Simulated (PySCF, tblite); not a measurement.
# C5H8BrFO: geometry, infrared bands and NMR shifts

What infrared bands and NMR shifts should C5H8BrFO (`CO/C=C/[C@H](F)CBr`) show?

Programs: tblite 0.8.0 and PySCF 2.14.0, with density-fitted response routines of our own. Each step states its level of theory. These are calculated values for one molecule in the gas phase, unless marked as measured. Atoms are numbered from 0 throughout.

**1. The molecule as given**

16 atoms, charge 0, multiplicity 1; geometry from: force field or distance geometry start.

Bonds of the start (Å): C0–O1 1.43, O1–C2 1.35, C2–C3 1.35, C3–C4 1.51, C4–F5 1.38, C4–C6 1.53, C6–Br7 1.96, C0–H8 1.09, C0–H9 1.10, C0–H10 1.10, C2–H11 1.09, C3–H12 1.09, C4–H13 1.08, C6–H14 1.10, C6–H15 1.08.

**2. Relaxing the molecule with GFN2-xTB**

The job: settings as JSON, then the geometry in Å.

```
{"job": {"kind": "relax", "xc": "GFN2-xTB", "basis": "xTB"}, "charge": 0, "multiplicity": 1}
C      2.783200    -0.282500    -0.035500
O      2.015100    -1.031400    -0.984200
C      0.667500    -0.958900    -0.894700
C     -0.102700    -0.242100    -0.055800
C     -1.609500    -0.256600    -0.063200
F     -2.072000    -1.156100    -0.994900
C     -2.205300     1.101900    -0.431300
Br    -2.083700     2.356600     1.064900
H      3.840700    -0.458300    -0.233600
H      2.577200     0.790900    -0.145000
H      2.562000    -0.608500     0.987400
H      0.223700    -1.586100    -1.671900
H      0.347900     0.362300     0.735300
H     -1.970100    -0.599200     0.900500
H     -3.273300     1.012100    -0.661200
H     -1.708400     1.564800    -1.270200
```

Launch:

```console
$ OMP_NUM_THREADS=1 python probes_run.py task.json out
```

The driver reads the jobs from task.json and runs them one after another.

The log of the run:

```text
step      E/eV     max force
  0    -752.04880    0.968
  1    -752.08043    0.487
  2    -752.08872    0.301
  3    -752.09318    0.242
  4    -752.09824    0.193
  5    -752.10244    0.195
  6    -752.10463    0.115
  7    -752.10605    0.096
  8    -752.10705    0.077
  9    -752.10781    0.062
 10    -752.10839    0.060
 11    -752.10896    0.064
 12    -752.10958    0.066
 13    -752.11022    0.060
 14    -752.11078    0.059
 15    -752.11123    0.063
 16    -752.11161    0.045
 17    -752.11191    0.041
 18    -752.11214    0.033
 19    -752.11234    0.041
 20    -752.11255    0.044
 21    -752.11280    0.047
 22    -752.11306    0.050
 23    -752.11333    0.039
 24    -752.11364    0.051
 25    -752.11404    0.055
 26    -752.11446    0.052
 27    -752.11483    0.057
 28    -752.11514    0.061
 29    -752.11546    0.056
 30    -752.11583    0.049
 31    -752.11618    0.049
 32    -752.11643    0.037
 33    -752.11661    0.031
 34    -752.11680    0.035
 35    -752.11702    0.039
 36    -752.11725    0.041
 37    -752.11746    0.043
 38    -752.11767    0.038
 39    -752.11790    0.035
 40    -752.11812    0.037
 41    -752.11826    0.024
 42    -752.11832    0.020
 43    -752.11837    0.017
 44    -752.11842    0.021
 45    -752.11847    0.020
 46    -752.11852    0.016
 47    -752.11856    0.014
 48    -752.11859    0.017
 49    -752.11863    0.017
 50    -752.11866    0.014
 51    -752.11869    0.015
 52    -752.11874    0.020
 53    -752.11879    0.030
 54    -752.11885    0.030
 55    -752.11891    0.019
 56    -752.11896    0.018
 57    -752.11901    0.018
 58    -752.11906    0.022
 59    -752.11912    0.025
 60    -752.11918    0.024
 61    -752.11927    0.028
 62    -752.11941    0.047
 63    -752.11964    0.065
 64    -752.11998    0.066
 65    -752.12028    0.042
 66    -752.12047    0.030
 67    -752.12062    0.031
 68    -752.12077    0.039
 69    -752.12089    0.031
 70    -752.12097    0.024
 71    -752.12103    0.032
 72    -752.12109    0.023
 73    -752.12122    0.023
 74    -752.12128    0.018
 75    -752.12133    0.021
 76    -752.12138    0.019
 77    -752.12147    0.026
 78    -752.12164    0.033
 79    -752.12181    0.027
 80    -752.12192    0.028
 81    -752.12204    0.033
 82    -752.12217    0.029
 83    -752.12237    0.030
 84    -752.12253    0.032
 85    -752.12265    0.030
 86    -752.12276    0.028
 87    -752.12289    0.024
 88    -752.12301    0.017
 89    -752.12309    0.026
 90    -752.12315    0.020
 91    -752.12320    0.015
 92    -752.12325    0.013
 93    -752.12327    0.010
```

Relaxation path: (not every step is listed)

```tsv
step	energy from step 0 (eV)	largest force (eV/Å)
0	0.0000	0.9681
1	-0.0316	0.4866
2	-0.0399	0.3008
3	-0.0444	0.2420
4	-0.0494	0.1934
5	-0.0536	0.1951
6	-0.0558	0.1149
7	-0.0572	0.0957
8	-0.0582	0.0766
16	-0.0628	0.0447
24	-0.0648	0.0511
32	-0.0676	0.0372
40	-0.0693	0.0372
48	-0.0698	0.0167
56	-0.0702	0.0180
64	-0.0712	0.0656
72	-0.0723	0.0226
80	-0.0731	0.0279
88	-0.0742	0.0173
89	-0.0743	0.0261
90	-0.0743	0.0197
91	-0.0744	0.0152
92	-0.0744	0.0134
93	-0.0745	0.0097
```

Distances of close pairs at the start and the end, largest changes first:

```tsv
bond	before (Å)	after (Å)	change (Å)
C6–Br7	1.956	1.933	-0.024
C0–O1	1.432	1.411	-0.021
C2–C3	1.346	1.329	-0.016
C3–H12	1.093	1.078	-0.015
C4–H13	1.084	1.099	+0.015
C6–H15	1.079	1.090	+0.011
C2–H11	1.093	1.083	-0.010
O1–C2	1.353	1.343	-0.009
```

The next job starts from the end point, and lists it.

**3. Infrared spectrum with GFN2-xTB**

The job: settings as JSON, then the geometry in Å.

```
{"job": {"kind": "ir", "xc": "GFN2-xTB", "basis": "xTB"}, "charge": 0, "multiplicity": 1}
C      2.733093    -0.267807    -0.003377
O      1.973026    -0.840094    -1.045184
C      0.634455    -0.797484    -0.942513
C     -0.104241    -0.298460     0.043475
C     -1.602372    -0.296727    -0.006334
F     -2.072948    -1.258487    -0.880695
C     -2.166978     1.038847    -0.494956
Br    -1.708408     2.454527     0.738297
H      3.774851    -0.376174    -0.298948
H      2.495784     0.792666     0.123640
H      2.563782    -0.791197     0.942281
H      0.175688    -1.260686    -1.806732
H      0.318474     0.158809     0.923201
H     -2.023900    -0.547492     0.977505
H     -3.254491     1.000435    -0.557904
H     -1.743418     1.298267    -1.465064
```

The log of the run:

```text
mode    cm-1     km/mol
  1      27.3      1.85
  2      55.0      3.87
  3     116.5     10.93
  4     163.1      3.96
  5     186.4      2.37
  6     227.1      0.89
  7     242.4      3.90
  8     298.5      5.49
  9     319.5     21.58
 10     451.1      3.80
 11     515.5      4.69
 12     652.9     24.26
 13     680.7     12.91
 14     717.1     20.34
 15     874.2      9.29
 16     938.2     33.24
 17     980.5     22.02
 18     984.6     15.84
 19    1029.4     52.99
 20    1099.2     38.28
 21    1113.2      9.99
 22    1120.6      1.72
 23    1148.2      8.71
 24    1201.7    151.70
 25    1226.4     17.14
 26    1255.3     34.66
 27    1283.4      1.80
 28    1293.8      6.20
 29    1309.1     15.41
 30    1399.2      0.79
 31    1430.4      4.75
 32    1464.4      7.14
 33    1478.5      7.28
 34    1713.1    256.99
 35    2895.1     28.93
 36    2943.4     31.66
 37    2956.6     21.05
 38    2994.5      6.54
 39    3000.2      5.43
 40    3034.5     10.60
 41    3069.7      5.26
 42    3114.0     19.77
```

The strongest bands and the atoms that carry them (share of the mass-weighted mode):

```tsv
cm⁻¹	km/mol	atoms
938	33.2	C4 21 %, H15 12 %, H14 11 %, F5 11 %
1029	53.0	C4 47 %, C6 16 %, H14 11 %, F5 11 %
1099	38.3	C4 31 %, H13 19 %, C3 14 %, C6 11 %
1202	151.7	O1 36 %, C2 22 %
1255	34.7	H12 52 %, H13 12 %, C3 11 %
1713	257.0	C2 50 %, C3 43 %
2895	28.9	H13 93 %
2943	31.7	H9 46 %, H10 45 %
```

**4. Shielding tensors: PBE0/pcSseg-1**

Same as in step 3 but for these lines:

```diff
@@ -1,2 +1,2 @@
-{"job": {"kind": "ir", "xc": "GFN2-xTB", "basis": "xTB"}, "charge": 0, "multiplicity": 1}
+{"job": {"kind": "nmr", "xc": "PBE0", "basis": "pcSseg-1"}, "charge": 0, "multiplicity": 1}
 C      2.733093    -0.267807    -0.003377
```

Method: GIAO PBE0/pcSseg-1 NMR shielding, non-relativistic, gas phase.

The log of the run:

```text
coarse grid: 63488 points
cycle   1  E = -2943.4320976402  dE = -2.102e-01  |g| = 9.204e-01  |ddm| = 3.552e+00
cycle   2  E = -2943.3709264727  dE =  6.117e-02  |g| = 9.599e-01  |ddm| = 1.165e+00
cycle   3  E = -2943.4975925736  dE = -1.267e-01  |g| = 2.801e-01  |ddm| = 9.001e-01
cycle   4  E = -2943.5095505455  dE = -1.196e-02  |g| = 8.682e-02  |ddm| = 2.377e-01
cycle   5  E = -2943.5110996378  dE = -1.549e-03  |g| = 2.249e-02  |ddm| = 8.344e-02
cycle   6  E = -2943.5112087631  dE = -1.091e-04  |g| = 4.413e-03  |ddm| = 2.040e-02
cycle   7  E = -2943.5112124535  dE = -3.690e-06  |g| = 8.510e-04  |ddm| = 4.983e-03
final grid: 134904 points
cycle   8  E = -2943.5112493029  dE = -6.934e-09  |g| = 9.404e-04  |ddm| = 2.011e-03
cycle   9  E = -2943.5112492360  dE =  6.682e-08  |g| = 1.123e-03  |ddm| = 1.958e-03
cycle  10  E = -2943.5112494983  dE = -2.622e-07  |g| = 1.040e-04  |ddm| = 1.025e-03
cycle  11  E = -2943.5112495002  dE = -1.899e-09  |g| = 1.796e-05  |ddm| = 8.640e-05
cycle  12  E = -2943.5112495002  dE = -5.048e-11  |g| = 4.242e-06  |ddm| = 1.504e-05
converged SCF energy = -2943.5112495002

GIAO shielding tensors (ppm)
atom      isotropic    diamagn.    paramagn.     s11        s22        s33       span
  0 C      130.845     246.919    -116.073    100.543    112.661    179.332     78.789
  1 O      222.954     392.820    -169.866    102.417    236.456    329.989    227.572
  2 C       30.517     251.565    -221.048    -70.939     53.582    108.908    179.848
  3 C       84.232     261.978    -177.746     -4.309     94.500    162.504    166.813
  4 C       93.113     239.593    -146.480     60.695     74.451    144.192     83.496
  5 F      381.260     473.166     -91.905    343.438    371.530    428.813     85.374
  6 C      137.526     247.521    -109.995    114.754    140.923    156.900     42.146
  7 Br    2420.848    3123.273    -702.425   2073.124   2175.635   3013.785    940.661
  8 H       27.578      27.377       0.201     23.463     25.998     33.275      9.812
  9 H       28.189      30.487      -2.298     24.746     27.161     32.659      7.913
 10 H       28.187      29.879      -1.692     25.144     26.062     33.357      8.213
 11 H       24.718      30.956      -6.238     20.713     23.576     29.865      9.153
 12 H       26.637      34.528      -7.891     22.989     24.712     32.209      9.220
 13 H       26.352      28.893      -2.541     23.173     27.510     28.372      5.198
 14 H       27.928      27.896       0.032     20.968     27.847     34.970     14.002
 15 H       28.550      29.175      -0.624     23.450     27.358     34.842     11.392
```

It took 72 s on 1 thread of Arm Neoverse V2, shared host; peak memory 0.83 GiB.

Shifts follow as δ = σ(reference) − σ, with reference shieldings (ppm) from runs at the same level and on the same kind of geometry: 1H TMS 31.72, 13C TMS 186.9, 19F CFCl3 170.9, 17O H2O 336.1, 79Br HBr 2622. The references are single molecules in the gas phase, so shifts against H2O, NH3, PH3, H3PO4 or CFCl3 are not on the usual liquid scales and can be off by tens of ppm. Atoms listed in one row are averaged.

```tsv
atoms	environment	σ (ppm)	δ (ppm)	δ scaled to CDCl3
C2	alkene carbon bearing oxygen	30.5	156.4	150.7
C3	β carbon of an enol-ether or enamine type C=C	84.2	102.7	98.3
C4	allylic sp3 CH bonded to F	93.1	93.8	89.6
C0	methyl carbon bonded to O	130.8	56.1	52.8
C6	sp3 CH2 bonded to Br	137.5	49.4	31.4
H11	hydrogen on an alkene carbon bearing oxygen	24.72	7.00	6.70
H13	hydrogen on an allylic sp3 CH bonded to F	26.35	5.37	5.16
H12	hydrogen on a β carbon of an enol-ether or enamine type C=C	26.64	5.08	4.90
H14	hydrogen on an sp3 CH2 bonded to Br	27.93	3.79	3.68
H8, H9, H10	hydrogen on a methyl carbon bonded to O	27.98	3.73	3.62
H15	hydrogen on an sp3 CH2 bonded to Br	28.55	3.17	3.09
O1	ether oxygen	223.0	113.1	–
F5	fluorine on an sp3 carbon	381.3	-210.3	–
Br7	bromine bonded to C	2421	201	–
```

The scaled column applies a straight-line fit of computed shieldings to shifts measured in CDCl3, with any fitted terms for Cl, Br or S neighbours, and one for carbons that bear F (root-mean-square error 0.16 ppm for H, 1.9 ppm for C).

The run also stored atomic charges by several schemes (e):

```tsv
atoms	Mulliken	IAO	Hirshfeld	ESP fit
C0	-0.05	-0.21	-0.03	-0.05
O1	-0.46	-0.31	-0.11	-0.31
C2	0.25	0.07	0.03	0.20
C3	-0.36	-0.30	-0.12	-0.50
C4	0.23	0.19	0.06	0.36
F5	-0.33	-0.33	-0.10	-0.24
C6	-0.16	-0.31	-0.06	-0.61
Br7	-0.18	-0.06	-0.04	-0.06
```

Mayer bond orders: C0–O1 0.90, O1–C2 1.06, C2–C3 1.80, C3–C4 1.03, C4–F5 0.88, C4–C6 0.98, C6–Br7 0.99.

**5. Outcome**

| quantity | value |
| --- | --- |
| strongest single infrared mode (GFN2-xTB) | 1713 cm⁻¹, 257 km/mol |
| zero-point energy (GFN2-xTB) | 75.8 kcal/mol |
| 13C shifts against TMS (PBE0/pcSseg-1) | 156.4, 102.7, 93.8, 56.1, 49.4 ppm |
| 1H shifts against TMS (PBE0/pcSseg-1, means over atoms taken as alike) | 7.00, 5.37, 5.08, 3.79, 3.73, 3.17 ppm |
| 17O shifts against H2O (PBE0/pcSseg-1) | 113.1 ppm |
| 19F shifts against CFCl3 (PBE0/pcSseg-1) | -210.3 ppm |
| 79Br shifts against HBr (PBE0/pcSseg-1) | 201 ppm |

In words: Relaxing lowered the energy by 0.074 eV in 93 steps; the close pair that moved most is C6–Br7, from 1.956 to 1.933 Å. All 42 modes are real, so the xTB geometry is a minimum. The strongest single mode, at 1713 cm⁻¹, moves mainly C2 and C3. GFN2-xTB is a fitted tight-binding method: band positions and strengths are rough. Its intensities can rank the bands wrongly. C6 stands next to heavy halogen, whose spin-orbit shielding this run leaves out, so the computed shift lies too far downfield, most of all for carbon beside Br or I. C2 (alkene carbon bearing oxygen) lies farthest downfield among carbon, at 156.4 ppm; an sp2 carbon further deshielded by the attached heteroatom. The most deshielded hydrogen is H11 (hydrogen on an alkene carbon bearing oxygen), at 7.00 ppm: attached to an sp2 carbon and in the plane of the double bond. At PBE0/pcSseg-1: Shielding is most anisotropic at Br7 (span 941 ppm, paramagnetic term -702 ppm). Spin-orbit coupling is left out, which matters for shieldings and couplings at and beside the heavy atoms.
